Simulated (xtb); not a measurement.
**GFN2-xTB run of C2H2FSi− (SMILES C#C[SiH-]F)**

What is the energy change on altering one bond length of C2H2FSi− at GFN2-xTB? 

The calculation is run with xtb 6.7.1.

2 further runs of the same task are left out: 2 set aside as unsound or not needed.

## 1. The system as given

C2H2FSi−: 6 atoms, total charge -1, spin state singlet. As SMILES, `C#C[SiH-]F`. The shape is that of a GFN2-xTB optimisation.

Bond lengths: C1–C2 1.210 Å, C2–Si3 1.869 Å, Si3–F4 1.726 Å, C1–H5 1.062 Å, Si3–H6 1.523 Å. Angles: C1–C2–Si3 160.2°, C2–Si3–F4 99.9°, C2–C1–H5 174.2°, C2–Si3–H6 99.7°, F4–Si3–H6 94.8°.

## 2. Energy and gradient at GFN2-xTB

detailed.inp

```
$chrg -1
$spin 0
$end
```

coord

```
$coord
      2.099995950513     -0.842364317313     -2.325156818262  c
      0.619282148301     -0.178692502345     -0.713466098352  c
     -0.617543600266      1.060627684707      2.353332634780  si
     -2.639626142661     -1.366763316897      3.166708553342  f
      3.238574837861     -1.463120451992     -3.856288513479  h
     -2.700683193748      2.790312903839      1.374908036494  h
$end
```

On the command line:

```
$ xtb coord --gfn 2 --grad --input detailed.inp -P 1 | tee xtb.out
```

What it wrote:

```text
* xtb version 6.7.1
[...]
          :  # basis functions                  24          :
[...]
          :  # electrons                        22          :
[...]
          :  Hamiltonian                  GFN2-xTB          :
[...]
          :  net charge                         -1          :
          :  unpaired electrons                  0          :
[...]
   *** convergence criteria satisfied after 13 iterations ***
[...]
         ::                     SUMMARY                     ::
         :::::::::::::::::::::::::::::::::::::::::::::::::::::
         :: total energy             -11.864196240885 Eh    ::
         :: gradient norm              0.000806282399 Eh/a0 ::
         :: HOMO-LUMO gap              2.813876989054 eV    ::
         ::.................................................::
         :: SCC energy               -12.013922301064 Eh    ::
         :: -> isotropic ES            0.149993072725 Eh    ::
         :: -> anisotropic ES          0.002103706338 Eh    ::
         :: -> anisotropic XC          0.002433151147 Eh    ::
         :: -> dispersion             -0.004163069845 Eh    ::
         :: repulsion energy           0.149726060180 Eh    ::
         :: add. restraining           0.000000000000 Eh    ::
         :: total charge              -1.000000000000 e     ::
         :::::::::::::::::::::::::::::::::::::::::::::::::::::
[...]
        11        2.0000           -0.0715204              -1.9462 (HOMO)
        12                          0.0318877               0.8677 (LUMO)
[...]
     #   Z          covCN         q      C6AA      α(0)
     1   6 c        1.910    -0.185    36.466     9.752
     2   6 c        1.860    -0.191    36.681     9.783
     3  14 si       2.476     0.190   190.142    30.176
     4   9 f        0.701    -0.469    14.440     4.487
     5   1 h        0.927    -0.060     4.336     3.256
     6   1 h        0.895    -0.285    20.208     7.034
[...]
     #   Z sym  total        # sym  WBO       # sym  WBO       # sym  WBO
 ---------------------------------------------------------------------------
     1   6 c    3.950 --     2 c    2.869     5 h    0.966
     2   6 c    3.823 --     1 c    2.869     3 si   0.886
     3  14 si   2.690 --     2 c    0.886     6 h    0.848     4 f    0.841
     4   9 f    0.896 --     3 si   0.841
     5   1 h    0.996 --     1 c    0.966
     6   1 h    0.919 --     3 si   0.848
 ---------------------------------------------------------------------------
[...]
molecular dipole:
                 x           y           z       tot (Debye)
 q only:        1.191       0.325      -0.633
   full:        0.776       0.001      -1.524       4.347
molecular quadrupole (traceless):
[...]
          | TOTAL ENERGY              -11.864196240885 Eh   |
          | GRADIENT NORM               0.000806282399 Eh/α |
          | HOMO-LUMO GAP               2.813876989054 eV   |
           -------------------------------------------------
[...]
```

Standard error:

```text
normal termination of xtb
```

Wall time 0.025 s (1 thread of Intel Xeon Platinum 8488C (Sapphire Rapids), shared host).

## 3. The distorted shape at the same level

.CHRG

```
-1
```

.UHF

```
0
```

struc.xyz

```xyz
6

C      1.646287     0.196496    -1.445629
C      0.862727     0.547696    -0.592759
Si     0.208227     1.203516     1.030121
F     -1.396830    -0.723260     1.675750
H      2.248797    -0.131994    -2.255869
H     -0.894123     2.118826     0.512361
```

On the command line:

```
$ xtb struc.xyz --json --grad --parallel 1 > struc.out 2> xtb.err
```

What it wrote, cut to the lines that bear on the results:

```text
* xtb version 6.7.1
[...]
          :  # basis functions                  24          :
[...]
          :  # electrons                        22          :
[...]
          :  Hamiltonian                  GFN2-xTB          :
[...]
          :  net charge                         -1          :
          :  unpaired electrons                  0          :
[...]
   *** convergence criteria satisfied after 13 iterations ***
[...]
         ::                     SUMMARY                     ::
         :::::::::::::::::::::::::::::::::::::::::::::::::::::
         :: total energy             -11.830594502256 Eh    ::
         :: gradient norm              0.032197631105 Eh/a0 ::
         :: HOMO-LUMO gap              1.948960611597 eV    ::
         ::.................................................::
         :: SCC energy               -11.976376663535 Eh    ::
         :: -> isotropic ES            0.207037093317 Eh    ::
         :: -> anisotropic ES         -0.001693307285 Eh    ::
         :: -> anisotropic XC          0.004641579475 Eh    ::
         :: -> dispersion             -0.003610769141 Eh    ::
         :: repulsion energy           0.145782161279 Eh    ::
         :: add. restraining           0.000000000000 Eh    ::
         :: total charge              -1.000000000000 e     ::
         :::::::::::::::::::::::::::::::::::::::::::::::::::::
[...]
        11        2.0000           -0.1202052              -3.2710 (HOMO)
        12                         -0.0485822              -1.3220 (LUMO)
[...]
molecular dipole:
                 x           y           z       tot (Debye)
 q only:        1.672       0.757      -1.398
   full:        1.353       0.609      -2.191       6.727
molecular quadrupole (traceless):
[...]
          | TOTAL ENERGY              -11.830594502256 Eh   |
          | GRADIENT NORM               0.032197631105 Eh/α |
          | HOMO-LUMO GAP               1.948960611597 eV   |
           -------------------------------------------------
[...]
```

Standard error:

```text
normal termination of xtb
```

Wall time 0.025 s (1 thread of Intel Xeon Platinum 8488C (Sapphire Rapids), shared host).

## 4. Results

At GFN2-xTB:

| quantity | value |
| --- | --- |
| first shape: total energy | -11.86420 Eh |
| first shape: HOMO energy | -1.95 eV |
| first shape: LUMO energy | 0.87 eV |
| first shape: HOMO–LUMO gap | 2.81 eV |
| first shape: dispersion energy | -10.93 kJ/mol |
| first shape: largest force on an atom | 0.024 eV/Å |
| first shape: mean polarisability (D4 model) | 64.5 bohr³ |
| distorted shape: total energy | -11.83059 Eh |
| distorted shape: HOMO energy | -3.27 eV |
| distorted shape: LUMO energy | -1.32 eV |
| distorted shape: HOMO–LUMO gap | 1.95 eV |
| distorted shape: dispersion energy | -9.48 kJ/mol |
| distorted shape: largest force on an atom | 1.166 eV/Å |
| distorted shape: mean polarisability (D4 model) | 61.5 bohr³ |
| energy change with the Si3–F4 bond stretched from 1.726 to 2.590 Å | 0.914 eV |

**Reading.** With the Si3–F4 bond stretched from 1.726 to 2.590 Å the energy rises by 0.91 eV (21.1 kcal/mol). Mulliken charges (distorted shape) run from -0.78 on F4 to +0.29 on Si3.
